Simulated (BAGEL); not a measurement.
# BBrCl2 (bromodichloroborane) at HF/6-31G(d) (density fitting with qzvpp-jkfit, spherical functions)

What is the vertical ionisation energy of BBrCl2 (bromodichloroborane) at HF/6-31G* (density fitting with qzvpp-jkfit, spherical functions)? 

The results are computed with BAGEL 1.2.2.

2 further runs of the same task are left out: 2 set aside as unsound or not needed.

## (1) The molecule

BBrCl2: 4 atoms, total charge 0, spin state singlet. As SMILES, `ClB(Cl)Br`. The shape is that of a PBE0-D4/def2-TZVP optimisation.

Bond lengths: Cl1–B2 1.735 Å, B2–Cl3 1.735 Å, B2–Br4 1.901 Å. Angles: Cl1–B2–Cl3 120.1°, Cl1–B2–Br4 119.9°, Cl3–B2–Br4 119.9°.

## (2) A single-point energy at HF/6-31G(d) (density fitting with qzvpp-jkfit, spherical functions)

File calc.json:

```json
{ "bagel": [

{
  "title": "molecule",
  "basis": "6-31gs.json",
  "df_basis": "qzvpp-jkfit",
  "angstrom": true,
  "geometry": [
    { "atom": "Cl", "xyz": [    0.582100,    0.666000,    1.510800 ] },
    { "atom": "B", "xyz": [    0.037200,   -0.038100,    0.022100 ] },
    { "atom": "Cl", "xyz": [    0.444300,   -1.679200,   -0.365600 ] },
    { "atom": "Br", "xyz": [   -1.008100,    0.991100,   -1.187600 ] }
  ]
},
{ "title": "hf" },
{ "title": "print", "file": "orbitals.molden", "orbitals": true }

]}
```

The basis set 6-31G* is read from a file made from the Basis Set Exchange's data (not shown).

Command:

```console
$ BAGEL_NUM_THREADS=1 BAGEL calc.json > calc.out
```

Standard output:

```text
* using 1 threads per process

  ===============================================================
  ===============================================================

  *** Geometry ***

  { "atom" : "Cl", "xyz" : [      1.100010,      1.258558,      2.854998 ] },
  { "atom" : "B", "xyz" : [      0.070298,     -0.071999,      0.041763 ] },
  { "atom" : "Cl", "xyz" : [      0.839605,     -3.173228,     -0.690884 ] },
  { "atom" : "Br", "xyz" : [     -1.905033,      1.872908,     -2.244239 ] },

  Number of auxiliary basis functions:      597

  Since a DF basis is specified, we compute 2- and 3-index integrals:
    o Being stored without compression. Storage requirement is 0.032 GB

  Number of basis functions:       82
  Number of electrons      :       74

    * METHOD: MOLECULE                             0.35

  *** RHF ***

  === Nuclear Repulsion ===
   351.4092291196

      * DIIS with orbital gradients will be used.

  === RHF iteration (6-31gs.json) ===
      0      -3515.80895826          0.00776022           0.15
      1      -3515.85086034          0.00442598           0.14
      2      -3515.86203749          0.00095416           0.14
      3      -3515.86294275          0.00012952           0.14
      4      -3515.86296587          0.00004247           0.14
      5      -3515.86296840          0.00001386           0.14
      6      -3515.86296866          0.00000312           0.14
      7      -3515.86296867          0.00000099           0.14
      8      -3515.86296868          0.00000028           0.14
      9      -3515.86296868          0.00000009           0.14
     10      -3515.86296868          0.00000004           0.14
     11      -3515.86296868          0.00000001           0.14
     12      -3515.86296868          0.00000000           0.14
    * SCF iteration converged.

    * Permanent dipole moment:
           (    0.008996,    -0.008914,     0.010119) a.u.

    * METHOD: HF                                   2.10

    * METHOD: PRINT                                0.01

  ===============================================================
```

Run time: 2.6 s. Hardware: 1 thread of Arm Neoverse V2, shared host.

## (3) The doublet cation

File job.json:

```json
{ "bagel" : [

{
  "title" : "molecule",
  "basis" : "6-31gs.json",
  "df_basis" : "qzvpp-jkfit",
  "angstrom" : "true",
  "geometry" : [
    { "atom" : "Cl", "xyz" : [    0.582100,    0.666000,    1.510800 ] },
    { "atom" : "B", "xyz" : [    0.037200,   -0.038100,    0.022100 ] },
    { "atom" : "Cl", "xyz" : [    0.444300,   -1.679200,   -0.365600 ] },
    { "atom" : "Br", "xyz" : [   -1.008100,    0.991100,   -1.187600 ] }
  ]
},
{
  "title" : "uhf",
  "charge" : 1,
  "nopen" : 1
},
{
  "title" : "print",
  "file" : "orbitals.molden",
  "orbitals" : "true"
}

]}
```

The basis set 6-31G* is read from a file made from the Basis Set Exchange's data (not shown).

Command:

```console
$ BAGEL_NUM_THREADS=1 BAGEL job.json > job.out
```

Standard output:

```text
* using 1 threads per process

  ===============================================================
  ===============================================================

  *** Geometry ***

  { "atom" : "Cl", "xyz" : [      1.100010,      1.258558,      2.854998 ] },
  { "atom" : "B", "xyz" : [      0.070298,     -0.071999,      0.041763 ] },
  { "atom" : "Cl", "xyz" : [      0.839605,     -3.173228,     -0.690884 ] },
  { "atom" : "Br", "xyz" : [     -1.905033,      1.872908,     -2.244239 ] },

  Number of auxiliary basis functions:      597

  Since a DF basis is specified, we compute 2- and 3-index integrals:
    o Being stored without compression. Storage requirement is 0.032 GB

  Number of basis functions:       82
  Number of electrons      :       74

    * METHOD: MOLECULE                             0.35

  *** Open-shell HF ***

  === Nuclear Repulsion ===
   351.4092291196

      * DIIS with orbital gradients will be used.

  === UHF iteration (6-31gs.json) ===
      0      -3515.38318612          0.01798809           0.28
      1      -3515.44328486          0.01018617           0.27
      2      -3515.46050855          0.00663234           0.27
      3      -3515.46896001          0.00150051           0.27
      4      -3515.47407475          0.00083345           0.27
      5      -3515.47615389          0.00036701           0.27
      6      -3515.47646140          0.00009988           0.27
      7      -3515.47647913          0.00002836           0.27
      8      -3515.47648471          0.00001424           0.27
      9      -3515.47648543          0.00000525           0.27
     10      -3515.47648568          0.00000150           0.27
     11      -3515.47648578          0.00000079           0.27
     12      -3515.47648580          0.00000030           0.27
     13      -3515.47648580          0.00000011           0.27
     14      -3515.47648580          0.00000004           0.27
     15      -3515.47648580          0.00000001           0.27
     16      -3515.47648580          0.00000001           0.27
    * SCF iteration converged.

    * S^2 (UHF) is 0.7581

    * Permanent dipole moment:
           (    0.696814,    -0.686062,     0.805984) a.u.

    * METHOD: UHF                                  4.90

    * METHOD: PRINT                                0.01

  ===============================================================
```

It took 5.4 s on 1 thread of Arm Neoverse V2, shared host.

## (4) What came out

Level: HF/6-31G* (density fitting with qzvpp-jkfit, spherical functions).

```
                                          quantity           value
                      singlet BBrCl2: total energy  -3515.86297 Eh
                     singlet BBrCl2: dipole moment          0.04 D
                       singlet BBrCl2: HOMO energy       -11.76 eV
                       singlet BBrCl2: LUMO energy         1.90 eV
                     singlet BBrCl2: HOMO–LUMO gap        13.66 eV
                      doublet cation: total energy  -3515.47649 Eh
                              doublet cation: ⟨S²⟩           0.758
vertical ionisation energy (to the doublet cation)       10.517 eV
```

What this shows: Removing an electron at fixed nuclei costs 10.52 eV (243 kcal/mol). The negative HOMO energy of the first species, 11.76 eV, lies 1.25 eV above that difference.
